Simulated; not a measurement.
# C9H9N: the cost of one run

Program: an electronic-structure code. Level of theory: DFT PBE+D3(BJ), Gaussian basis def2-SVP, and further levels as typed in the inputs. These are calculated values, not measurements.

## 1. The structure to begin with

Bond lengths (14 of 20 bonds, heavy atoms first): C1–C2 1.485 Å, C2–C3 1.381 Å, C3–N4 1.369 Å, N4–C5 1.375 Å, C5–C6 1.400 Å, C6–C7 1.398 Å, C7–C8 1.393 Å, C8–C9 1.400 Å, C2–C10 1.432 Å, C5–C10 1.395 Å, C9–C10 1.410 Å, C1–H11 1.095 Å, C1–H12 1.095 Å, C1–H13 1.095 Å. Angles (14 of 33 angles, heavy atoms first): C1–C2–C3 126.7°, C1–C2–C10 126.5°, C3–C2–C10 106.9°, C2–C3–N4 108.3°, C3–N4–C5 110.3°, N4–C5–C6 130.2°, N4–C5–C10 107.0°, C6–C5–C10 122.8°, C5–C6–C7 117.6°, C6–C7–C8 121.0°, C7–C8–C9 120.6°, C8–C9–C10 119.5°, C2–C10–C5 107.5°, C2–C10–C9 134.0°.

Coordinates:

```xyz
19

C     2.5955   -0.8137   -0.3920
C     1.4490    0.1196   -0.2479
C     1.4930    1.4976   -0.3250
N     0.2257    1.9798   -0.1379
C    -0.6544    0.9423    0.0615
C    -2.0355    0.9612    0.2911
C    -2.6808   -0.2673    0.4610
C    -1.9711   -1.4643    0.4031
C    -0.5904   -1.4644    0.1727
C     0.0849   -0.2390   -0.0021
H     2.4296   -1.4963   -1.2316
H     2.7217   -1.4077    0.5188
H     3.5292   -0.2720   -0.5753
H     2.3190    2.1747   -0.4971
H    -0.0332    2.9562   -0.1441
H    -2.5911    1.8919    0.3367
H    -3.7531   -0.2873    0.6410
H    -2.4921   -2.4088    0.5379
H    -0.0460   -2.4027    0.1293
```

## 2. Relaxing the atoms: C9H9N

The input, input.yaml:

```yaml
relax:
  f_tol: 0.01
  max_steps: 200
crystal:
  periodic: [false, false, false]
  atoms:
    - { symbol: C, position_ang: [2.595545, -0.813669, -0.392044] }
    - { symbol: C, position_ang: [1.448975, 0.119621, -0.247903] }
    - { symbol: C, position_ang: [1.493012, 1.497588, -0.324996] }
    - { symbol: "N", position_ang: [0.225658, 1.979791, -0.137867] }
    - { symbol: C, position_ang: [-0.654422, 0.942342, 0.061536] }
    - { symbol: C, position_ang: [-2.035514, 0.961223, 0.2911] }
    - { symbol: C, position_ang: [-2.680756, -0.267254, 0.460973] }
    - { symbol: C, position_ang: [-1.971117, -1.464278, 0.403113] }
    - { symbol: C, position_ang: [-0.590409, -1.464429, 0.172667] }
    - { symbol: C, position_ang: [0.084919, -0.238974, -0.002077] }
    - { symbol: H, position_ang: [2.429588, -1.49625, -1.231619] }
    - { symbol: H, position_ang: [2.721741, -1.407671, 0.51877] }
    - { symbol: H, position_ang: [3.529175, -0.272021, -0.575284] }
    - { symbol: H, position_ang: [2.319025, 2.174663, -0.497136] }
    - { symbol: H, position_ang: [-0.033223, 2.956205, -0.144077] }
    - { symbol: H, position_ang: [-2.59107, 1.891918, 0.336723] }
    - { symbol: H, position_ang: [-3.753106, -0.287269, 0.640972] }
    - { symbol: H, position_ang: [-2.492051, -2.408801, 0.537866] }
    - { symbol: H, position_ang: [-0.045967, -2.402735, 0.129284] }
basis:
  gaussian: { orbitals: def2-SVP }
hamiltonian:
  xc: pbe
  dispersion: d3bj
```

Started as:

```console
$ dft run input.yaml --threads 2 --pin off --max-ram 6144MiB --backend cpu --events-out ev --progress --plain --runs-dir out
```

Q: Estimate wall time and peak memory on 2 threads of Arm Neoverse V2, shared host.

About 38 s, with a peak of 0.26 GiB.
